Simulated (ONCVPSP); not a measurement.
# An ONCV potential for fluorine, from input to tests

Aim: build the potential from the settings below, then test how well it stands in for the atom: other configurations, scattering, ghost states and the plane-wave cutoff that it needs.

The numbers are computed with ONCVPSP 4.0.1.1 (patched build) (PBE, scalar-relativistic, spin-unpolarised reference atom).

## (1) Starting point

Typed settings, in words:

* element: fluorine (F, Z = 9)
* type: optimised norm-conserving Vanderbilt (ONCV)
* frozen core: [He]
* valence charge: 7
* reference configuration: 2s1.5 2p5.5
* partial waves: 2s: rc 0.55 bohr, ncon 4, nbas 9, qcut 10.4 1/bohr, 2 projectors, debl 1.9 Ha; 2p: rc 1.80 bohr, ncon 4, nbas 7, qcut 7.9 1/bohr, 1 projector; d scattering state at 0.25 Ha: rc 1.85 bohr, ncon 4, nbas 8, qcut 4.6 1/bohr, 3 projectors, debl 0.6 Ha
* local potential: polynomial inside 0.40 bohr (lpopt 5, dvloc0 6 Ha)
* core correction: Teter function, fcfact 5.75, rcfact 1.1

## (2) The generation run

F.dat reads:

```
# ATOM AND REFERENCE CONFIGURATION
# atsym  z   nc   nv     iexc    psfile
  F 9.00    1    2        4      upf
#
#   n    l    f
    1    0    2.00
    2    0    1.50
    2    1    5.50
#
# PSEUDOPOTENTIAL AND OPTIMIZATION
# lmax
    2
#
#   l,   rc,      ep,       ncon, nbas, qcut
    0    0.55    0.00    4    9   10.40
    1    1.80    0.00    4    7    7.90
    2    1.85    0.25    4    8    4.60
#
# LOCAL POTENTIAL
# lloc, lpopt,  rc(5),   dvloc0
    4    5    0.40    6.00
#
# VANDERBILT-KLEINMAN-BYLANDER PROJECTORs
# l, nproj, debl
    0    2    1.90
    1    1    2.40
    2    3    0.60
#
# MODEL CORE CHARGE
# icmod, fcfact, rcfact
    3    5.75    1.10
#
# LOG DERIVATIVE ANALYSIS
# epsh1, epsh2, depsh
   -3.00    5.00    0.02
#
# OUTPUT GRID
# rlmax, drl
    6.00    0.01
#
# TEST CONFIGURATIONS
# ncnf
    4
# nvcnf
#   n    l    f
    2
    2    0    2.00
    2    1    5.00
#
    2
    2    0    2.00
    2    1    4.00
#
    2
    2    0    2.00
    2    1    3.00
#
    2
    2    0    1.00
    2    1    6.00
#
```

On the command line:

```console
$ oncvpsp.x < F.dat > F.out
```

The output, F.out (without the consistency checks and plot data):

```text
ONCVPSP  (Optimized Norm-Conservinng Vanderbilt PSeudopotential)
scalar-relativistic version 4.0.1.1, modified

#   n    l    f        energy (Ha)
    1    0    2.00    -2.4390256E+01
    2    0    1.50    -1.1077104E+00
    2    1    5.50    -4.1632451E-01

Reference configufation results
  iterations    21
  all-electron total energy (Ha)   -9.93989050D+01

Begin loop to  construct optimized pseudo wave functions
and semi-local pseudopoentials for all angular momenta

   Wellstate for l =  0  n =  3
     eigenvalue =   0.7923
     asymptotic potential =   1.2923
     half-point radius =  2.6491

Calculating optimized projector #   1

 for l=   0

    Fraction of norm inside rc  0.130631
    Optimizing pswf for qcut=  10.41 a_B^-1,  ecut=  54.17 Ha
    Residual kinetic energy error=  1.28D-03 Ha

    Energy error per electron        Cutoff
         Ha          eV             Ha
         0.01000     0.27211       37.71
         0.00100     0.02721       58.77
         0.00010     0.00272      679.66
         0.00001     0.00027      830.29

Calculating optimized projector #   2

 for l=   0

    Fraction of norm inside rc  0.029185
    Optimizing pswf for qcut=  10.41 a_B^-1,  ecut=  54.17 Ha
    Residual kinetic energy error=  1.37D-03 Ha

    Energy error per electron        Cutoff
         Ha          eV             Ha
         0.01000     0.27211       28.09
         0.00100     0.02721       87.07
         0.00010     0.00272      388.27
         0.00001     0.00027      946.17

Calculating optimized projector #   1

 for l=   1

    Fraction of norm inside rc  0.872191
    Optimizing pswf for qcut=   7.90 a_B^-1,  ecut=  31.22 Ha
    Residual kinetic energy error=  1.69D-06 Ha

    Energy error per electron        Cutoff
         Ha          eV             Ha
         0.01000     0.27211       18.36
         0.00100     0.02721       22.68
         0.00010     0.00272       26.20
         0.00001     0.00027       29.17

   Wellstate for l =  2  n =  3
     eigenvalue =   0.2500
     asymptotic potential =   0.7500
     half-point radius =  8.6736

   Wellstate for l =  2  n =  4
     eigenvalue =   0.8500
     asymptotic potential =   1.3500
     half-point radius =  6.1824

   Wellstate for l =  2  n =  5
     eigenvalue =   1.4500
     asymptotic potential =   1.9500
     half-point radius =  6.1219

Calculating optimized projector #   1

 for l=   2

    Fraction of norm inside rc  0.008982
    Optimizing pswf for qcut=   4.60 a_B^-1,  ecut=  10.59 Ha
    Residual kinetic energy error=  9.51D-06 Ha

    Energy error per electron        Cutoff
         Ha          eV             Ha
         0.01000     0.27211        0.77
         0.00100     0.02721        2.42
         0.00010     0.00272        6.41
         0.00001     0.00027       10.67

Calculating optimized projector #   2

 for l=   2

    Fraction of norm inside rc  0.085942
    Optimizing pswf for qcut=   4.60 a_B^-1,  ecut=  10.59 Ha
    Residual kinetic energy error=  2.05D-04 Ha

    Energy error per electron        Cutoff
         Ha          eV             Ha
         0.01000     0.27211        3.56
         0.00100     0.02721        7.89
         0.00010     0.00272       11.76
         0.00001     0.00027       25.26

Calculating optimized projector #   3

 for l=   2

    Fraction of norm inside rc  0.130480
    Optimizing pswf for qcut=   4.60 a_B^-1,  ecut=  10.59 Ha
    Residual kinetic energy error=  8.31D-04 Ha

    Energy error per electron        Cutoff
         Ha          eV             Ha
         0.01000     0.27211        5.91
         0.00100     0.02721       10.33
         0.00010     0.00272       14.14
         0.00001     0.00027       37.62

Construct Vanderbilt / Kleinmman-Bylander projectors

B matrix Hermiticity error, ll=   0
   1   2    9.6683E-05

  Orthonormal projector coefficients  7.3679E+02  1.4423E+01

B matrix Hermiticity error, ll=   2
   1   2    9.4854E-07
   1   3   -2.9771E-06
   2   3    5.7682E-06

  Orthonormal projector coefficients -1.9800E+02 -9.6767E+00 -1.9224E+00

Model core correction analysis
  based on d2Exc/dn_idn_j

d2excae - all-electron derivatives

   -5.535539D-02   -4.719275D-02
   -4.719448D-02   -4.542778D-02

d2excps - pseudofunction derivatives with no core correction

   -5.375486D-02   -4.818964D-02
   -4.819056D-02   -4.472576D-02

rms 2nd derivative error    1.122555E-03

rmatch, rhocmatch    0.3541   11.9514

Teter function model core charge with specified parameters

d2excps - pseudofunction derivatives with core correction

   -5.366849D-02   -4.838045D-02
   -4.838131D-02   -4.501862D-02

rms 2nd derivative error    1.207503E-03

Pseudoatom total energy  -22.883970

Diagnostic tests using Vanderbilt-Kleinman-Bylander pseudopotentials
  1 or more projectors used as specified by nproj input data

   l    rcore       rmatch      e in        delta e   norm test  slope test

   0   0.5513508   0.5680910  -1.1077104   0.0000095   1.0000740   1.0000475
   0   0.5513508   0.5680910   0.7922896   0.0001773   1.0003885   1.0003885

   1   1.8023046   1.8570265  -0.4163245  -0.0000009   0.9999979   1.0000021

   2   1.8570265   1.9134098   0.2500000   0.0000034   1.0000201   1.0000201
   2   1.8570265   1.9134098   0.8500000   0.0000076   1.0000344   1.0000344
   2   1.8570265   1.9134098   1.4500000   0.0000105   1.0000581   1.0000581

 Testing for bound ghosts
   n   l    E NL Schr. Eq   E Basis Diag.   E Cutoff

   1   0       -1.107701       -0.687942   1137.88

   2   1       -0.416325       -0.415446     47.66

       2                     -144.027260    127.44  WARNING - GHOST(-)

 Testing for highly-localized positive-energy ghosts
       l    <radius>/rc     E Basis Diag.   E Cutoff

       0        0.896529      127.669504   1137.88  WARNING - GHOST(+)

       0        0.630018      282.288175   1137.88  WARNING - GHOST(+)

       0        0.495846      480.385826   1137.88  WARNING - GHOST(+)

       0        0.451194      779.954578   1137.88  WARNING - GHOST(+)

       0        0.657083     1312.322716   1137.88  WARNING - GHOST(+)

Test configuration 0

   n   l     f        eae           eps        diff
   1   0  2.0000  -24.39025592
   2   0  1.5000   -1.10771039   -1.10770084    9.55D-06
   2   1  5.5000   -0.41632451   -0.41632537   -8.64D-07

    Total energies and differences
      AE_ref= -9.93989050D+01  AE_tst= -9.93989050D+01  dif=  0.00D+00
      PS_ref= -2.28839703D+01  PS_tst= -2.28839703D+01  dif=  1.07D-14
      PSP excitation error= -1.07D-14

Test configuration 1

   n   l     f        eae           eps        diff
   1   0  2.0000  -24.37853201
   2   0  2.0000   -1.09878951   -1.09550973    3.28D-03
   2   1  5.0000   -0.40834358   -0.40559704    2.75D-03

    Total energies and differences
      AE_ref= -9.93989050D+01  AE_tst= -9.97443626D+01  dif= -3.45D-01
      PS_ref= -2.28839703D+01  PS_tst= -2.32292950D+01  dif= -3.45D-01
      PSP excitation error= -1.33D-04

Test configuration 2

   n   l     f        eae           eps        diff
   1   0  2.0000  -25.14104769
   2   0  2.0000   -1.74146106   -1.73735446    4.11D-03
   2   1  4.0000   -1.04032161   -1.02690799    1.34D-02

    Total energies and differences
      AE_ref= -9.93989050D+01  AE_tst= -9.90317940D+01  dif=  3.67D-01
      PS_ref= -2.28839703D+01  PS_tst= -2.25235252D+01  dif=  3.60D-01
      PSP excitation error=  6.67D-03

Test configuration 3

   n   l     f        eae           eps        diff
   1   0  2.0000  -26.10145694
   2   0  2.0000   -2.49865894   -2.48337644    1.53D-02
   2   1  3.0000   -1.80083139   -1.75542896    4.54D-02

    Total energies and differences
      AE_ref= -9.93989050D+01  AE_tst= -9.76211871D+01  dif=  1.78D+00
      PS_ref= -2.28839703D+01  PS_tst= -2.11399581D+01  dif=  1.74D+00
      PSP excitation error=  3.37D-02

Test configuration 4

   n   l     f        eae           eps        diff
   1   0  2.0000  -24.40167746
   2   0  1.0000   -1.11640207   -1.11948066   -3.08D-03
   2   1  6.0000   -0.42409330   -0.42670266   -2.61D-03

    Total energies and differences
      AE_ref= -9.93989050D+01  AE_tst= -9.90529817D+01  dif=  3.46D-01
      PS_ref= -2.28839703D+01  PS_tst= -2.25379296D+01  dif=  3.46D-01
      PSP excitation error= -1.17D-04
```

It took 4.9 s on 1 thread of Neoverse-N1, shared host.

All-electron and pseudo partial waves u(r) = r·R(r), from the program's wave files:

```
r (bohr)    2s AE   2s PS   2p AE   2p PS
   0.093  -0.4515  0.0953  0.1236  0.0360
   0.185  -0.2321  0.2165  0.3388  0.1365
   0.278   0.1406  0.3747  0.5422  0.2873
   0.370   0.4778  0.5599  0.6983  0.4621
   0.463   0.7340  0.7427  0.8073  0.6388
   0.555   0.8996  0.8995  0.8720  0.7910
   0.648   0.9914  0.9913  0.9021  0.9053
   0.740   1.0246  1.0245  0.9055  0.9714
   0.833   1.0166  1.0165  0.8900  0.9912
   0.925   0.9810  0.9809  0.8618  0.9717
   1.018   0.9273  0.9273  0.8250  0.9238
   1.110   0.8642  0.8642  0.7836  0.8606
   1.203   0.7958  0.7957  0.7393  0.7915
   1.295   0.7271  0.7271  0.6945  0.7253
   1.388   0.6591  0.6591  0.6496  0.6647
   1.480   0.5949  0.5949  0.6062  0.6121
   1.573   0.5339  0.5339  0.5640  0.5656
   1.665   0.4780  0.4780  0.5241  0.5243
   1.758   0.4262  0.4262  0.4860  0.4860
   1.850   0.3795  0.3795  0.4504  0.4504
   1.943   0.3367  0.3367  0.4167  0.4167
   2.035   0.2987  0.2987  0.3855  0.3855
   2.128   0.2642  0.2641  0.3562  0.3562
   2.220   0.2336  0.2336  0.3292  0.3292
   2.313   0.2062  0.2061  0.3038  0.3038
   2.405   0.1820  0.1820  0.2806  0.2806
```

Densities times 4π (e/bohr³); a dash where the program caps the true core:

```
r (bohr)  pseudo valence  true core  model core
   0.093           2.396          –       57.33
   0.278           8.597      42.84       12.54
   0.463           14.33      2.003      0.2894
   0.648           14.25     0.1019    0.001441
   0.833           10.02    0.00547   5.722e-05
   1.018           5.775  0.0003048   4.606e-06
   1.203           3.038  1.766e-05           0
   1.388             1.6  1.067e-06           0
   1.573          0.8839  8.748e-08           0
   1.758          0.5084          0           0
   1.943          0.2981          0           0
   2.128          0.1772          0           0
   2.313          0.1068          0           0
```

## (3) Transferability, from the output's test configurations

Energies count from the reference configuration 2s1.5 2p5.5; the error is all-electron less pseudo.

| valence configuration | charge | ΔE all-electron (eV) | error AE − PS (meV) |
| --- | --- | --- | --- |
| 2s2 2p5 | 0 | -9.400 | -3.6 |
| 2s2 2p4 | +1 | 9.990 | +181 |
| 2s2 2p3 | +2 | 48.374 | +917 |
| 2s1 2p6 | 0 | 9.413 | -3.2 |

## (4) Logarithmic derivatives

Taken from the files of the generation run. The phase is arctan(r·R′/R) of the radial function R, unwrapped, with energies in Ha. A pole is an energy at which the radial function vanishes at the test radius. The pseudo phase is shifted by a multiple of π to meet the all-electron one at the reference energy. Levels narrower than the energy grid can be missing from the poles. The last column is the largest difference on the grid between −0.5 and +0.5 Ha.

| channel | radius (bohr) | reference (Ha) | poles AE | poles PS | window around the reference with phases within 0.05 rad (Ha) | largest difference near zero (rad) |
| --- | --- | --- | --- | --- | --- | --- |
| s | 0.56 | -1.11 | none | none | the whole range | 0.000 |
| p | 1.82 | -0.42 | -0.12, 4.46 | -0.12, 4.84 | below 0.6 | 0.020 |
| d | 1.88 | 0.25 | 3.11 | 3.11 | the whole range | 0.000 |

Phases (rad) along the scan:

```
E (Ha)    p AE    p PS    s AE    s PS
 -2.98   1.274   1.274   0.159   0.159
 -2.54   1.237   1.238   0.084   0.084
 -2.10   1.184   1.186   0.007   0.007
 -1.66   1.095   1.098  -0.072  -0.072
 -1.22   0.900   0.907  -0.151  -0.151
 -0.78   0.128   0.141  -0.231  -0.231
 -0.34  -1.328  -1.328  -0.309  -0.309
  0.10  -1.724  -1.714  -0.385  -0.385
  0.54  -1.974  -1.937  -0.458  -0.458
  0.98  -2.354  -2.229  -0.528  -0.528
  1.42  -3.177  -2.817  -0.594  -0.594
  1.86  -3.974  -3.670  -0.657  -0.657
  2.30  -4.311  -4.152  -0.715  -0.715
  2.74  -4.469  -4.371  -0.769  -0.769
  3.18  -4.561  -4.491  -0.820  -0.820
  3.62  -4.625  -4.568  -0.867  -0.867
  4.06  -4.674  -4.626  -0.910  -0.911
  4.50  -4.716  -4.675  -0.951  -0.951
  4.94  -4.756  -4.723  -0.988  -0.989
```

## (5) Convergence and ghost test

From the same output: the cutoffs (Ha) at which the residual kinetic energy of the hardest occupied pseudo-wave falls to 1 and 0.1 mHa per electron are 59 Ha and 680 Ha.

The program's own ghost test: GHOST(-) flagged for d at -3919.2 eV; GHOST(+) flagged for s at 3474.1 eV, s at 7681.5 eV, s at 13072.0 eV, s at 21223.6 eV, s at 35710.1 eV.

Cutoff (Ha) at which the first wave of each channel reaches a given error (Ha per electron):

```
  error      s     p     d
1.0e-02   37.7  18.4   0.8
3.2e-03   46.6  20.7   1.1
1.0e-03   58.8  22.7   2.4
3.2e-04  279.3  24.7   4.4
1.0e-04  679.7  26.2   6.4
3.2e-05  768.7  27.7   8.4
1.0e-05  830.3  29.2  10.7
```

## (6) Summary of results

| quantity | value |
| --- | --- |
| cutoffs for 1 and 0.1 mHa per electron, occupied waves | 59 Ha and 680 Ha |
| bound ghosts | d at -3919.18 eV |
| GHOST(+) flags | s at 3474 eV, s at 7681 eV, s at 13072 eV, s at 21224 eV (1 near or above the test basis's cutoff) |
| largest test error (AE − PS) | +917 meV, for 2s2 2p3 |
| largest phase difference near zero energy, channels read | 0.020 rad |
| rms error of d²Exc/dn², without and with the model core | 1.12 and 1.21 mHa |

What this shows: It has a bound ghost (d), a state that the atom doesn't have, and that rules the file out. The worst unpolarised test, 2s2 2p3, is off by 917 meV on 48.4 eV; by total energies transferability rates as poor. That test lies far up in energy; among those under 40 eV, nearer to bonding, the largest error is 181 meV. The potential is hard: the looser tolerance needs 59 Ha. The tighter tolerance needs 680 Ha, and converged work needs a cutoff nearer that. At the looser tolerance the 2s wave is the slowest; 2p needs 23 Ha. The program also flags highly localised states, GHOST(+) (s). All of this concerns the isolated atom, not yet a solid.
